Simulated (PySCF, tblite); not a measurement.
# C₅H₁₀BrFSi: geometry, infrared bands and NMR shifts

What infrared bands and NMR shifts should C₅H₁₀BrFSi (`CC[SiH2][C@@H]1C[C@]1(F)Br`) show?

The runs use tblite 0.8.0 and PySCF 2.14.0, with density-fitted response routines of our own; the level of theory stands in each step. All values are computed, except where a source is named. Atoms are numbered from 0 throughout.

**1. Starting geometry**

18 atoms, charge 0, multiplicity 1; geometry from: force field or distance geometry start.

Bonds of the start (Å): C0–C1 1.53, C1–Si2 1.87, Si2–C3 1.89, C3–C4 1.52, C4–C5 1.53, C5–F6 1.39, C5–Br7 1.93, C5–C3 1.51, C0–H8 1.10, C0–H9 1.10, C0–H10 1.09, C1–H11 1.11, C1–H12 1.11, Si2–H13 1.47, Si2–H14 1.46, C3–H15 1.09, C4–H16 1.12, C4–H17 1.10.

**2. Geometry optimisation with GFN2-xTB**

The job: settings as JSON, then the geometry in Å.

```
{"job": {"kind": "relax", "xc": "GFN2-xTB", "basis": "xTB"}, "charge": 0, "multiplicity": 1}
C      2.954700    -0.069200    -0.612900
C      1.630500     0.345000     0.023100
Si     0.202400    -0.577800    -0.749200
C     -1.298700     0.536000    -0.490400
C     -2.076300     0.276400     0.788600
C     -2.681500    -0.059100    -0.580900
F     -3.723300     0.802000    -0.903400
Br    -2.843400    -1.915500    -1.070900
H      3.273200    -1.058300    -0.251400
H      2.776100    -0.049900    -1.699500
H      3.679600     0.711400    -0.367800
H      1.615900     0.173300     1.121500
H      1.458400     1.419600    -0.206600
H      0.434800    -0.851500    -2.175600
H     -0.022100    -1.827000    -0.029400
H     -1.179700     1.567500    -0.814100
H     -2.479100     1.157100     1.341200
H     -1.730200    -0.573700     1.401300
```

Launch:

```
> OMP_NUM_THREADS=1 python probes_run.py task.json out
```

One launch serves the whole session: the jobs run in the order shown.

The log of the run:

```text
step      E/eV     max force
  0    -715.73906    2.128
  1    -715.88279    0.913
  2    -715.98151    0.520
  3    -716.00555    0.533
  4    -716.04119    0.325
  5    -716.04847    0.277
  6    -716.06138    0.210
  7    -716.06672    0.161
  8    -716.07260    0.170
  9    -716.07756    0.191
 10    -716.08326    0.176
 11    -716.08841    0.179
 12    -716.09268    0.182
 13    -716.09587    0.137
 14    -716.09880    0.142
 15    -716.10207    0.161
 16    -716.10604    0.211
 17    -716.11008    0.183
 18    -716.11330    0.128
 19    -716.11575    0.126
 20    -716.11797    0.123
 21    -716.12013    0.133
 22    -716.12187    0.086
 23    -716.12303    0.089
 24    -716.12401    0.097
 25    -716.12508    0.111
 26    -716.12608    0.103
 27    -716.12679    0.060
 28    -716.12730    0.069
 29    -716.12785    0.078
 30    -716.12857    0.088
 31    -716.12936    0.090
 32    -716.13007    0.068
 33    -716.13073    0.079
 34    -716.13148    0.077
 35    -716.13228    0.096
 36    -716.13302    0.079
 37    -716.13368    0.074
 38    -716.13432    0.083
 39    -716.13499    0.066
 40    -716.13559    0.066
 41    -716.13606    0.052
 42    -716.13653    0.077
 43    -716.13711    0.078
 44    -716.13777    0.073
 45    -716.13839    0.065
 46    -716.13889    0.052
 47    -716.13931    0.058
 48    -716.13972    0.062
 49    -716.14016    0.058
 50    -716.14063    0.077
 51    -716.14116    0.075
 52    -716.14175    0.065
 53    -716.14228    0.072
 54    -716.14267    0.049
 55    -716.14295    0.041
 56    -716.14319    0.037
 57    -716.14343    0.062
 58    -716.14368    0.069
 59    -716.14397    0.054
 60    -716.14433    0.059
 61    -716.14466    0.041
 62    -716.14492    0.047
 63    -716.14514    0.038
 64    -716.14537    0.049
 65    -716.14564    0.043
 66    -716.14589    0.033
 67    -716.14607    0.035
 68    -716.14622    0.033
 69    -716.14642    0.041
 70    -716.14670    0.048
 71    -716.14705    0.048
 72    -716.14739    0.047
 73    -716.14768    0.040
 74    -716.14798    0.042
 75    -716.14838    0.065
 76    -716.14894    0.080
 77    -716.14959    0.068
 78    -716.15023    0.072
 79    -716.15082    0.068
 80    -716.15145    0.060
 81    -716.15214    0.064
 82    -716.15254    0.069
 83    -716.15295    0.066
 84    -716.15320    0.042
 85    -716.15359    0.043
 86    -716.15390    0.044
 87    -716.15435    0.035
 88    -716.15455    0.034
 89    -716.15475    0.035
 90    -716.15500    0.038
 91    -716.15523    0.033
 92    -716.15537    0.021
 93    -716.15543    0.020
 94    -716.15548    0.015
 95    -716.15555    0.014
 96    -716.15561    0.017
 97    -716.15568    0.019
 98    -716.15577    0.021
 99    -716.15588    0.021
100    -716.15598    0.021
101    -716.15607    0.021
102    -716.15616    0.022
103    -716.15628    0.028
104    -716.15640    0.023
105    -716.15650    0.021
106    -716.15660    0.023
107    -716.15674    0.029
108    -716.15692    0.031
109    -716.15708    0.028
110    -716.15717    0.020
111    -716.15722    0.015
112    -716.15727    0.014
113    -716.15732    0.015
114    -716.15736    0.012
115    -716.15738    0.008
```

Relaxation path: (not every step is listed)

| step | energy from step 0 (eV) | largest force (eV/Å) |
| --- | --- | --- |
| 0 | 0.0000 | 2.1282 |
| 1 | -0.1437 | 0.9133 |
| 2 | -0.2424 | 0.5200 |
| 3 | -0.2665 | 0.5328 |
| 4 | -0.3021 | 0.3246 |
| 5 | -0.3094 | 0.2772 |
| 6 | -0.3223 | 0.2100 |
| 7 | -0.3277 | 0.1609 |
| 8 | -0.3335 | 0.1704 |
| 18 | -0.3742 | 0.1279 |
| 28 | -0.3882 | 0.0687 |
| 38 | -0.3953 | 0.0831 |
| 48 | -0.4007 | 0.0619 |
| 58 | -0.4046 | 0.0689 |
| 68 | -0.4072 | 0.0334 |
| 78 | -0.4112 | 0.0721 |
| 88 | -0.4155 | 0.0337 |
| 98 | -0.4167 | 0.0207 |
| 108 | -0.4179 | 0.0305 |
| 110 | -0.4181 | 0.0201 |
| 111 | -0.4182 | 0.0149 |
| 112 | -0.4182 | 0.0145 |
| 113 | -0.4183 | 0.0153 |
| 114 | -0.4183 | 0.0122 |
| 115 | -0.4183 | 0.0081 |

Distances of close pairs at the start and the end, largest changes first:

| bond | before (Å) | after (Å) | change (Å) |
| --- | --- | --- | --- |
| C4–C5 | 1.534 | 1.483 | -0.051 |
| C5–F6 | 1.390 | 1.355 | -0.034 |
| C4–H16 | 1.115 | 1.081 | -0.034 |
| C1–Si2 | 1.867 | 1.897 | +0.030 |
| C3–C5 | 1.508 | 1.483 | -0.026 |
| C4–H17 | 1.104 | 1.080 | -0.024 |
| C1–H12 | 1.112 | 1.091 | -0.021 |
| C1–H11 | 1.112 | 1.092 | -0.020 |

The end geometry stands in the next job.

**3. Harmonic vibrations with GFN2-xTB**

The job: settings as JSON, then the geometry in Å.

```
{"job": {"kind": "ir", "xc": "GFN2-xTB", "basis": "xTB"}, "charge": 0, "multiplicity": 1}
C      3.018897    -0.163119    -0.559968
C      1.717518     0.555007    -0.229429
Si     0.200470    -0.475255    -0.715860
C     -1.330712     0.543016    -0.267483
C     -2.232441     0.107607     0.870172
C     -2.670019    -0.031441    -0.540131
F     -3.661250     0.772550    -0.995726
Br    -2.849886    -1.778671    -1.333108
H      3.078460    -1.110233    -0.029813
H      3.081120    -0.369328    -1.625411
H      3.880736     0.439691    -0.279359
H      1.697320     0.781077     0.838221
H      1.701067     1.515479    -0.747517
H      0.177617    -0.734020    -2.159074
H      0.158149    -1.731881     0.040260
H     -1.273477     1.614248    -0.422790
H     -2.723797     0.862462     1.468029
H     -1.978532    -0.790872     1.412571
```

The log of the run:

```text
mode    cm-1     km/mol
  1      49.7      0.87
  2      61.7      0.02
  3      65.7      0.98
  4     129.1      1.31
  5     155.2      1.39
  6     225.4      0.21
  7     246.6      4.78
  8     285.1      2.12
  9     295.9     12.85
 10     344.0      3.22
 11     437.8      8.80
 12     473.5     53.49
 13     482.5      4.79
 14     607.9      9.35
 15     698.4     25.41
 16     717.1     22.64
 17     735.3     50.79
 18     746.1    355.10
 19     768.3    215.04
 20     843.9     42.55
 21     920.2     20.26
 22     977.2     10.06
 23     983.3     37.80
 24    1006.3     45.76
 25    1021.1      7.41
 26    1051.2     16.83
 27    1076.3     11.57
 28    1083.4     14.54
 29    1141.0     62.12
 30    1216.1      7.62
 31    1238.0      2.98
 32    1287.9      4.41
 33    1373.3     72.72
 34    1422.2      0.50
 35    1448.7     52.79
 36    1476.0      1.09
 37    1511.7      1.81
 38    1512.9      4.22
 39    2243.6    291.84
 40    2254.6    159.69
 41    2966.3     32.34
 42    2979.9     23.37
 43    3019.2     46.63
 44    3036.8     29.82
 45    3037.2     30.06
 46    3043.7     26.89
 47    3077.2      5.84
 48    3093.8     12.41
```

Which atoms move in the most intense modes:

| cm⁻¹ | km/mol | atoms |
| --- | --- | --- |
| 474 | 53.5 | H13 27 %, H14 23 %, Si2 14 % |
| 746 | 355.1 | Si2 30 %, H14 27 %, H13 26 % |
| 768 | 215.0 | H14 46 %, H13 43 % |
| 1141 | 62.1 | C5 33 %, H15 21 %, C3 14 %, C4 12 % |
| 1373 | 72.7 | C5 32 %, C3 23 %, H17 19 %, H16 19 % |
| 1449 | 52.8 | H17 28 %, H16 27 %, C4 24 %, C5 12 % |
| 2244 | 291.8 | H14 86 %, H13 11 % |
| 2255 | 159.7 | H13 86 %, H14 11 % |

**4. NMR shieldings: PBE0/pcSseg-1**

Settings changed since step 3:

```diff
@@ -1,2 +1,2 @@
-{"job": {"kind": "ir", "xc": "GFN2-xTB", "basis": "xTB"}, "charge": 0, "multiplicity": 1}
+{"job": {"kind": "nmr", "xc": "PBE0", "basis": "pcSseg-1"}, "charge": 0, "multiplicity": 1}
 C      3.018897    -0.163119    -0.559968
```

Level: GIAO PBE0/pcSseg-1 NMR shielding, non-relativistic, gas phase.

The log of the run:

```text
coarse grid: 69664 points
cycle   1  E = -3158.8486003508  dE = -2.796e-01  |g| = 9.119e-01  |ddm| = 3.855e+00
cycle   2  E = -3158.7903014398  dE =  5.830e-02  |g| = 9.207e-01  |ddm| = 1.006e+00
cycle   3  E = -3158.9282947841  dE = -1.380e-01  |g| = 2.221e-01  |ddm| = 7.364e-01
cycle   4  E = -3158.9366491354  dE = -8.354e-03  |g| = 6.095e-02  |ddm| = 1.831e-01
cycle   5  E = -3158.9373074347  dE = -6.583e-04  |g| = 1.276e-02  |ddm| = 6.165e-02
cycle   6  E = -3158.9373525667  dE = -4.513e-05  |g| = 2.119e-03  |ddm| = 1.759e-02
cycle   7  E = -3158.9373535673  dE = -1.001e-06  |g| = 9.228e-04  |ddm| = 3.089e-03
final grid: 146368 points
cycle   8  E = -3158.9374255208  dE =  5.339e-08  |g| = 1.146e-03  |ddm| = 2.317e-03
cycle   9  E = -3158.9374253220  dE =  1.988e-07  |g| = 1.471e-03  |ddm| = 2.265e-03
cycle  10  E = -3158.9374258277  dE = -5.057e-07  |g| = 9.876e-05  |ddm| = 1.328e-03
cycle  11  E = -3158.9374258299  dE = -2.256e-09  |g| = 1.035e-05  |ddm| = 9.671e-05
cycle  12  E = -3158.9374258299  dE = -7.276e-12  |g| = 5.490e-06  |ddm| = 1.387e-05
converged SCF energy = -3158.9374258299

GIAO shielding tensors (ppm)
atom      isotropic    diamagn.    paramagn.     s11        s22        s33       span
  0 C      175.870     244.292     -68.422    168.942    169.663    189.005     20.063
  1 C      179.524     253.812     -74.288    172.023    177.240    189.309     17.286
  2 Si     372.556     880.484    -507.927    335.041    362.841    419.787     84.746
  3 C      171.663     250.369     -78.707    128.114    182.051    204.822     76.709
  4 C      162.106     250.182     -88.076    127.969    160.119    198.230     70.261
  5 C       79.167     251.022    -171.854     41.379     63.286    132.837     91.458
  6 F      312.162     467.235    -155.073    183.116    292.921    460.449    277.333
  7 Br    2025.704    3122.963   -1097.258   1173.372   1975.148   2928.594   1755.222
  8 H       30.799      28.692       2.107     25.988     29.418     36.991     11.003
  9 H       30.724      28.060       2.663     25.932     29.324     36.914     10.982
 10 H       30.212      26.747       3.465     24.878     27.461     38.298     13.420
 11 H       30.775      33.378      -2.603     25.380     30.685     36.261     10.880
 12 H       30.861      32.343      -1.482     25.554     30.524     36.507     10.953
 13 H       27.164      29.825      -2.661     22.415     28.350     30.725      8.310
 14 H       28.069      30.127      -2.058     23.669     29.228     31.310      7.641
 15 H       30.784      31.580      -0.796     24.602     28.844     38.904     14.302
 16 H       29.939      29.419       0.520     25.214     26.312     38.291     13.077
 17 H       30.737      30.178       0.560     25.861     28.963     37.387     11.527
```

It took 2.5 min on 1 thread of Intel Xeon at 2.50GHz, shared host; peak memory 0.95 GiB.

Shifts follow as δ = σ(reference) − σ, with reference shieldings (ppm) from runs at the same level and on the same kind of geometry: 1H TMS 31.72, 13C TMS 186.9, 29Si TMS 349.2, 19F CFCl3 170.9, 79Br HBr 2622. The references are single molecules in the gas phase, so shifts against H2O, NH3, PH3, H3PO4 or CFCl3 are not on the usual liquid scales and can be off by tens of ppm. Atoms listed in one row are averaged.

| atoms | environment | σ (ppm) | δ (ppm) | δ scaled to CDCl3 |
| --- | --- | --- | --- | --- |
| C5 | three-membered-ring carbon bearing a halogen | 79.2 | 107.8 | 88.4 |
| C4 | three-membered-ring carbon | 162.1 | 24.8 | 22.3 |
| C3 | three-membered-ring carbon | 171.7 | 15.3 | 13.0 |
| C0 | methyl carbon | 175.9 | 11.1 | 8.9 |
| C1 | sp3 CH2 bonded to Si | 179.5 | 7.4 | 5.3 |
| H13 | hydrogen on a silicon bonded to 2 C | 27.16 | 4.55 | – |
| H14 | hydrogen on a silicon bonded to 2 C | 28.07 | 3.65 | – |
| H16 | hydrogen on a three-membered-ring carbon | 29.94 | 1.78 | 1.78 |
| H8, H9, H10 | hydrogen on a methyl carbon | 30.58 | 1.14 | 1.18 |
| H17 | hydrogen on a three-membered-ring carbon | 30.74 | 0.98 | 1.03 |
| H11 | hydrogen on an sp3 CH2 bonded to Si | 30.78 | 0.94 | 0.99 |
| H15 | hydrogen on a three-membered-ring carbon | 30.78 | 0.93 | 0.99 |
| H12 | hydrogen on an sp3 CH2 bonded to Si | 30.86 | 0.86 | 0.91 |
| Si2 | silicon bonded to 2 C, 2 H | 372.6 | -23.4 | – |
| F6 | fluorine on an sp3 carbon | 312.2 | -141.2 | – |
| Br7 | bromine bonded to C | 2026 | 596 | – |

The scaled column applies a straight-line fit of computed shieldings to shifts measured in CDCl3, with any fitted terms for Cl, Br or S neighbours, and one for carbons that bear F (root-mean-square error 0.16 ppm for H, 1.9 ppm for C).

The run also stored atomic charges by several schemes (e):

| atoms | Mulliken | IAO | Hirshfeld | ESP fit |
| --- | --- | --- | --- | --- |
| C0 | -0.29 | -0.41 | -0.12 | -0.20 |
| C1 | -0.58 | -0.53 | -0.16 | 0.03 |
| Si2 | 0.73 | 0.76 | 0.33 | 0.36 |
| C3 | -0.50 | -0.43 | -0.14 | -0.28 |
| C4 | -0.14 | -0.29 | -0.10 | -0.36 |
| C5 | 0.20 | 0.25 | 0.09 | 0.14 |
| F6 | -0.27 | -0.28 | -0.10 | -0.14 |
| Br7 | -0.12 | -0.02 | -0.01 | -0.06 |

Mayer bond orders: C0–C1 1.06, C1–Si2 0.92, Si2–C3 0.79, C3–C4 0.92, C4–C5 0.93, C5–F6 0.94, C5–Br7 0.99, C5–C3 0.92.

Ring of atoms C3, C4, C5: NICS(0) -37.9, NICS(1) -7.3, NICS(1)zz -16.3 ppm (means of both faces).

In rings of three or four atoms NICS is ruled by the nearby σ bonds, so it says little on aromaticity.

The fields below are evaluated on a grid from the run's orbitals.

Frontier orbitals at PBE0/pcSseg-1, with the share of their density that lies nearest to each atom:

| orbital | energy (eV) | lies on |
| --- | --- | --- |
| HOMO | -7.70 | Br7 46 %; C5 14 %; C3, C4 about 10 % each |
| LUMO | -0.28 | Br7 42 %; C5 29 % |

ELF in a plane through or near 6 of the atoms.

Values, 10 rows by 14 columns:
```
0.00 0.00 0.00 0.00 0.00 0.00 0.00 0.00 0.00 0.00 0.00 0.00 0.00 0.00
0.00 0.00 0.00 0.00 0.00 0.00 0.00 0.00 0.00 0.00 0.00 0.00 0.00 0.00
0.00 0.00 0.00 0.00 0.01 0.05 0.01 0.00 0.00 0.01 0.09 0.00 0.00 0.00
0.00 0.00 0.32 0.16 0.07 0.71 0.14 0.02 0.20 0.13 0.77 0.02 0.00 0.00
0.00 0.05 0.99 0.99 0.62 0.62 0.56 0.44 0.37 0.53 0.18 0.04 0.00 0.00
0.00 0.01 0.26 0.64 0.46 0.68 0.23 0.13 0.70 0.59 0.40 0.14 0.01 0.00
0.00 0.00 0.06 0.95 0.85 0.06 0.45 0.33 0.05 0.57 0.67 0.13 0.01 0.00
0.00 0.00 0.00 0.10 0.03 0.05 0.84 0.40 0.52 0.47 0.25 0.79 0.15 0.00
0.00 0.00 0.00 0.00 0.00 0.00 0.04 0.00 0.38 0.73 0.72 0.45 0.01 0.00
0.00 0.00 0.00 0.00 0.00 0.00 0.00 0.00 0.00 0.04 0.05 0.00 0.00 0.00
```
The map spans 12.9 Å across and 9.6 Å up, centred on the molecule. Atoms in the plane (x, y in Å): C0 (-3.0, -0.1), C1 (-1.7, 0.6), Si2 (-0.2, -0.6), C3 (1.3, 0.4), C5 (2.6, -0.4), H10 (-3.9, 0.6).

log10 of the density (e/Å³) in the same plane.

Ten even steps from '0' (-4.0) to '9' (1.7):
```
0000000000000000000000000000
0000000000000000000000000000
0000000000000000000000000000
0000000001110000000110000000
0000000122332111222322100000
0000112234443223333443200000
0012334345654334455554210000
0013455556665445665554320000
0024567667976556776655432000
0023567777876667877765442000
0023457776667876677976542000
0012456765567976666766432000
0012345654456665556766432100
0001234543456655566776542100
0000123332345544567986543100
0000011112233433566776542100
0000000000122223445555432000
0000000000011112344444321000
0000000000000000122322100000
0000000000000000001111000000
```
The map spans 12.9 Å across and 9.6 Å up, centred on the molecule. Atoms in the plane (x, y in Å): C0 (-3.0, -0.1), C1 (-1.7, 0.6), Si2 (-0.2, -0.6), C3 (1.3, 0.4), C5 (2.6, -0.4), H10 (-3.9, 0.6).

On the surface of density 0.002 e/bohr³ the electrostatic potential runs from -0.86 V near F6 to 1.01 V near H15.

**5. Results**

| quantity | value |
| --- | --- |
| strongest single infrared mode (GFN2-xTB) | 746 cm⁻¹, 355 km/mol |
| zero-point energy (GFN2-xTB) | 84.2 kcal/mol |
| 13C shifts against TMS (PBE0/pcSseg-1) | 107.8, 24.8, 15.3, 11.1, 7.4 ppm |
| 1H shifts against TMS (PBE0/pcSseg-1, means over atoms taken as alike) | 4.55, 3.65, 1.78, 1.14, 0.98, 0.94, 0.93, 0.86 ppm |
| 29Si shifts against TMS (PBE0/pcSseg-1) | -23.4 ppm |
| 19F shifts against CFCl3 (PBE0/pcSseg-1) | -141.2 ppm |
| 79Br shifts against HBr (PBE0/pcSseg-1) | 596 ppm |
| surface potential, least and greatest | -0.86 V and 1.01 V |

What this shows: The optimisation took 115 steps and gained 0.418 eV; among the close pairs (by a distance rule), C4–C5 changed most, from 1.534 to 1.483 Å. No mode is imaginary among the 48: a minimum at this level. The strongest single mode, at 746 cm⁻¹, has its largest shares on Si2, H14 and H13 (the list is cut at 3 atoms). Unscaled tight-binding wavenumbers are off by several per cent, some by more. Its intensities can rank the bands wrongly. C5 stands next to heavy halogen, whose spin-orbit shielding this run leaves out, so the computed shift lies too far downfield, most of all for carbon beside Br or I. The most deshielded carbon is C5 (three-membered-ring carbon bearing a halogen), at 107.8 ppm: pulled downfield by the heteroatom. At PBE0/pcSseg-1: The largest span, 1755 ppm, is at Br7, where the paramagnetic term is -1097 ppm. Spin-orbit coupling is left out, which matters for shieldings and couplings at and beside the heavy atoms.
